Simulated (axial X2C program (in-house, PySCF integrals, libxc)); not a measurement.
# SeK in the non-relativistic limit (speed of light times 100): from the state search to constants

Aim: find the lowest determinant of SeK, scan the bond at several levels and fit the constants.

Computed with an in-house X2C program for linear molecules on PySCF integrals. Level: all-electron X2C, Se dyall-v3z, K dyall-v3z.

All values are calculated.

### 1 Set-up

Contents of task.json:

```json
{"zs": [34, 19], "q": 0, "bas": ["dyall-v3z", "dyall-v3z"], "levels": ["PBE0", "HF", "TPSS", "M06"], "cc": false, "r0": 3.0, "npts": 10, "nst": 2, "ntry": 6, "opt": {"cfac": 100}}
```

Keys: zs atomic numbers; q charge; bas basis sets; levels methods (HF also brings MP2); cc coupled cluster on or off; r0 starting distance in Å; npts points asked for on the curve; nst determinants followed; ntry starts of the search; cfac factor on the speed of light (100 gives the non-relativistic limit).

The run is started by

```console
$ python so2c.py task.json out
```

The Hamiltonian is the X2C one with the speed of light multiplied by 100, which is the non-relativistic limit. Basis: Se dyall-v3z contracted to [8s8p5d1f], K dyall-v3z contracted to [11s11p4d2f]; Gaussian nuclei, density fitting. Masses: Se 79.917 u, K 38.964 u.

Notation: σ, π±, δ± give the projection m of an orbital's angular momentum (0, ±1, ±2), α and β its spin, Λ and M_S the sums; ω is the projection of a spinor's total angular momentum and Ω the sum. Logs are in hartree.

The results follow Hamiltonian by Hamiltonian and level by level.

### 2 Which state to follow

Determinants are compared with PBE0 at 3.000 Å.

Spin-free determinants:

```
ΔE (eV)             state                                  open shells
   0.00  M_S = 1/2, Λ = 1          beyond closed shells: π+α, π+β, π-α
   0.30  M_S = 1/2, Λ = 0                     beyond closed shells: σα
   2.66  M_S = 3/2, Λ = 0           beyond closed shells: σα, π+α, π-α
   2.70  M_S = 1/2, Λ = 0           beyond closed shells: σβ, π+α, π-α
   2.94  M_S = 3/2, Λ = 1  beyond closed shells: 2 × σα, π+α, π+β, π-α
   3.32  M_S = 1/2, Λ = 1  beyond closed shells: 2 × σα, π+α, π+β, π-β
```

### 3 PBE0, non-rel.

State followed: M_S = 1/2, Λ = 1 (beyond closed shells: π+α, π+β, π-α). The scan is laid around 2.964 Å, a first estimate of the minimum, and this SCF restarts from the orbitals of the search.

The SCF at the reference distance of 2.964 Å:

```text
spin-free X2C-1e  PBE0
basis functions 142  fitting functions 851  grid points 5803
iter        total energy     max residual
   1      -3001.056616261     7.11e-01
   2      -3001.091888025     7.86e-04
   3      -3001.091909113     5.46e-04
   4      -3001.091916141     2.73e-04
   5      -3001.091916568     4.85e-05
   6      -3001.091916630     4.79e-06
   7      -3001.091916631     2.43e-06
converged
one-electron -4402.35168768  Coulomb 1406.17764726  exact exchange -29.55553198  xc functional -90.69583892  nuclear repulsion 115.33349469
```

Along the bond, energies from the lowest point:

| R (Å) | E (eV) | μ (D) | HOMO (eV) | LUMO (eV) | iterations |
| --- | --- | --- | --- | --- | --- |
| 2.579 | 0.4014 | 8.83 | -4.85 | -2.68 | 9 |
| 2.697 | 0.1641 | 9.30 | -4.72 | -2.55 | 9 |
| 2.786 | 0.0637 | 9.66 | -4.63 | -2.46 | 9 |
| 2.875 | 0.0129 | 10.01 | -4.55 | -2.38 | 9 |
| 2.964 | 0.0000 | 10.37 | -4.47 | -2.30 | 7 |
| 3.068 | 0.0207 | 10.78 | -4.38 | -2.22 | 8 |
| 3.171 | 0.0693 | 11.20 | -4.30 | -2.14 | 8 |
| 3.305 | 0.1597 | 11.73 | -4.20 | -2.04 | 9 |
| 3.468 | 0.2964 | 12.38 | -4.09 | -1.93 | 10 |
| 3.705 | 0.5184 | 13.31 | -3.95 | -1.94 | 10 |

Dipoles are positive if K is the positive end.

Outer orbitals at the reference distance:

| symmetry | occupied | ε (eV) | atomic character |
| --- | --- | --- | --- |
| π+β | yes | -21.14 | 100% K p |
| π+α | yes | -21.14 | 100% K p |
| π-α | yes | -21.14 | 100% K p |
| π-β | yes | -21.14 | 100% K p |
| σα | yes | -21.06 | 99% K p |
| σβ | yes | -21.05 | 99% K p |
| σα | yes | -15.90 | 87% Se s, 6% K p, 5% K d |
| σβ | yes | -14.79 | 87% Se s, 6% K p, 5% K d |
| π+α | yes | -5.41 | 93% Se p, 4% K d, 2% K p |
| π-α | yes | -5.41 | 93% Se p, 4% K d, 2% K p |
| σα | yes | -5.17 | 87% Se p, 6% K s, 3% K p |
| σβ | yes | -4.84 | 86% Se p, 7% K s, 3% K p |
| π+β | yes | -4.47 | 91% Se p, 5% K d, 4% K p |
| π-β | no | -2.30 | 87% Se p, 6% K d, 6% K p |
| σβ | no | -1.45 | 74% K s, 22% K p, 3% Se p |
| σα | no | -1.43 | 77% K s, 20% K p, 2% Se p |
| π+β | no | -0.13 | 92% K p, 7% K d |

PBE0 fields in the half plane through the axis: z from -2.4 to 5.1 Å across, distance from the axis 0.15 to 2.25 Å upwards; Se lies at z = 0 and K at z = 2.964 Å; the ELF is damped to zero where the density is low.

log10 density (e/bohr³). Ten even steps from ' ' (-4.88 ) to '@' (1.42 ):
```
......::::::------------::::::::::..........        
....::::--------------------::::::::::::::......    
..::::----==============------------------::::....  
::::----======++++++++======----==========--::::....
::----====++++++++++++++========++++++++++==--::::..
::----==++++**********++++====++********++++==--::..
::--====++****######****++++++++**######**++==--::::
::--====++****%%@@%%****++++++**##%%@@####**++----::
```

ELF. Ten even steps from '0' (0.00 ) to '9' (0.88 ):
```
00000122222221000000000000
00012344444432100000000000
00134566666653000000000000
01356788888774000233210000
13578998888884004787631000
14689984348983038999863100
25799932523893069849985100
25899828281893189291996200
```

Re = 2.955 Å, ωe = 196.1 cm⁻¹, ωexe = 0.639 cm⁻¹, Be = 0.07368 cm⁻¹, De = 2.46 eV, μ = 10.33 D.

### 4 HF, non-rel.

The SCF at the reference distance of 2.964 Å:

```text
spin-free X2C-1e  HF
basis functions 142  fitting functions 851  grid points 5803
iter        total energy     max residual
   1      -2999.062673653     1.68e-01
   2      -2999.081741349     5.84e-03
   3      -2999.082276244     3.57e-03
   4      -2999.082359617     7.14e-04
   5      -2999.082385087     2.82e-04
   6      -2999.082391327     1.17e-04
   7      -2999.082392348     4.20e-05
   8      -2999.082392492     8.59e-06
   9      -2999.082392502     3.52e-06
  10      -2999.082392504     1.03e-06
converged
one-electron -4402.44318814  Coulomb 1406.34372722  exact exchange -118.31642627  xc functional 0.00000000  nuclear repulsion 115.33349469
```

Re = 3.036 Å, ωe = 189.5 cm⁻¹, ωexe = 0.585 cm⁻¹, Be = 0.06981 cm⁻¹, De = 1.45 eV, μ = 11.52 D.

### 5 TPSS, non-rel.

The SCF at the reference distance of 2.964 Å:

```text
spin-free X2C-1e  TPSS
basis functions 142  fitting functions 851  grid points 5803
iter        total energy     max residual
   1      -3001.493546383     3.32e-02
   2      -3001.494651568     1.15e-02
   3      -3001.494625620     9.97e-03
   4      -3001.495146635     6.51e-04
   5      -3001.495163369     2.34e-04
   6      -3001.495165629     1.92e-05
   7      -3001.495165639     5.92e-06
   8      -3001.495165641     1.59e-06
converged
one-electron -4401.74768919  Coulomb 1405.53412601  exact exchange 0.00000000  xc functional -120.61509714  nuclear repulsion 115.33349469
```

Re = 2.968 Å, ωe = 191.2 cm⁻¹, ωexe = 0.657 cm⁻¹, Be = 0.07305 cm⁻¹, De = 2.56 eV, μ = 10.07 D.

### 6 M06, non-rel.

Output at 2.964 Å:

```text
spin-free X2C-1e  M06
basis functions 142  fitting functions 851  grid points 5803
iter        total energy     max residual
   1      -3001.448023818     6.58e-02
   2      -3001.450813840     1.66e-03
   3      -3001.450894612     6.39e-04
   4      -3001.450904494     3.22e-04
   5      -3001.450906301     1.21e-04
   6      -3001.450906594     4.76e-05
   7      -3001.450906654     3.81e-06
   8      -3001.450906655     2.82e-06
converged
one-electron -4402.34418376  Coulomb 1406.17736433  exact exchange -31.92245195  xc functional -88.69512997  nuclear repulsion 115.33349469
```

Re = 2.959 Å, ωe = 196.0 cm⁻¹, ωexe = 0.72 cm⁻¹, Be = 0.07353 cm⁻¹, De = 2.69 eV, μ = 10.43 D.

### 7 Correlated methods, non-rel.

Correlated methods: 15 electrons correlated (frozen shells, counted by type: Se 3 s, 2 p, 1 d; K 2 s, 1 p), 215 virtual spinors in MP2.

MP2: Re = 2.963 Å, ωe = 199.6 cm⁻¹, Be = 0.07331 cm⁻¹, De = 2.32 eV.

### 8 A higher determinant, non-rel.

State: M_S = 1/2, Λ = 0 (beyond closed shells: σα).

Output at the reference distance:

```text
spin-free X2C-1e  PBE0
basis functions 142  fitting functions 851  grid points 5803
iter        total energy     max residual
   1      -3001.048435604     7.27e-01
   2      -3001.081257046     8.47e-04
   3      -3001.081274487     5.05e-04
   4      -3001.081282260     1.51e-04
   5      -3001.081282786     3.01e-05
   6      -3001.081282802     3.75e-06
   7      -3001.081282803     1.82e-06
converged
one-electron -4402.01194586  Coulomb 1405.85160954  exact exchange -29.55717815  xc functional -90.69726302  nuclear repulsion 115.33349469
```

| R (Å) | E above the lowest PBE0 point (eV) |
| --- | --- |
| 2.579 | 0.394 |
| 2.697 | 0.285 |
| 2.786 | 0.256 |
| 2.875 | 0.260 |
| 2.964 | 0.289 |
| 3.068 | 0.346 |
| 3.171 | 0.419 |
| 3.305 | 0.530 |
| 3.468 | 0.678 |

Re = 2.816 Å, ωe = 197.7 cm⁻¹, ωexe = 0.677 cm⁻¹, Be = 0.08115 cm⁻¹, μ = 10.17 D. Te = 0.25 eV.

### 9 The non-rel. curves together

Energy (eV) of the followed determinant, non-rel., from each level's lowest point:

| R (Å) | PBE0 | HF | MP2 | TPSS | M06 |
| --- | --- | --- | --- | --- | --- |
| 2.579 | 0.401 | 0.599 | 0.435 | 0.415 | 0.412 |
| 2.697 | 0.164 | 0.286 | 0.181 | 0.175 | 0.169 |
| 2.786 | 0.064 | 0.140 | 0.073 | 0.071 | 0.066 |
| 2.875 | 0.013 | 0.052 | 0.016 | 0.017 | 0.014 |
| 2.964 | 0.000 | 0.008 | 0.000 | 0.000 | 0.000 |
| 3.068 | 0.021 | 0.000 | 0.019 | 0.016 | 0.019 |
| 3.171 | 0.069 | 0.026 | 0.068 | 0.059 | 0.067 |
| 3.305 | 0.160 | 0.094 | 0.160 | 0.142 | 0.155 |
| 3.468 | 0.296 | 0.212 | 0.301 | 0.270 | 0.288 |
| 3.705 | 0.518 | 0.418 | 0.531 | 0.478 | 0.500 |

Time for the job: 60 s (1 thread of Arm Neoverse N1, shared host).

### 10 Results

Lowest determinant that the search found at its distance, non-rel.: M_S = 1/2, Λ = 1 (beyond closed shells: π+α, π+β, π-α).

```csv
Hamiltonian,level,Re (Å),ωe (cm⁻¹),De (eV),μ (D)
non-rel.,PBE0,2.955,196.1,2.46,10.33
non-rel.,HF,3.036,189.5,1.45,11.52
non-rel.,MP2,2.963,199.6,2.32,n/a
non-rel.,TPSS,2.968,191.2,2.56,10.07
non-rel.,M06,2.959,196.0,2.69,10.43
```

Dipoles are positive if K is the positive end.

Time per point (s) on 1 thread of Arm Neoverse N1, shared host (non-rel. runs); the times are rough: PBE0 0.56, HF 0.31, MP2 0.49, TPSS 0.76, M06 0.97.

What this shows: Bond lengths run from 2.955 Å (non-rel. PBE0) to 3.036 Å (non-rel. HF).

De refers to Se + K, each in the lowest determinant found, which need not be this curve's own limit. Each curve is one determinant whose occupation by symmetry is held fixed; it was picked as the lowest of a PBE0 search that is not exhaustive. Dissociation energies refer to the lowest single-determinant-based atoms at the same level and basis. The meta-GGAs lack a current-density term, which matters for open shells with orbital currents, atoms included. These are model numbers, with the speed of light changed.
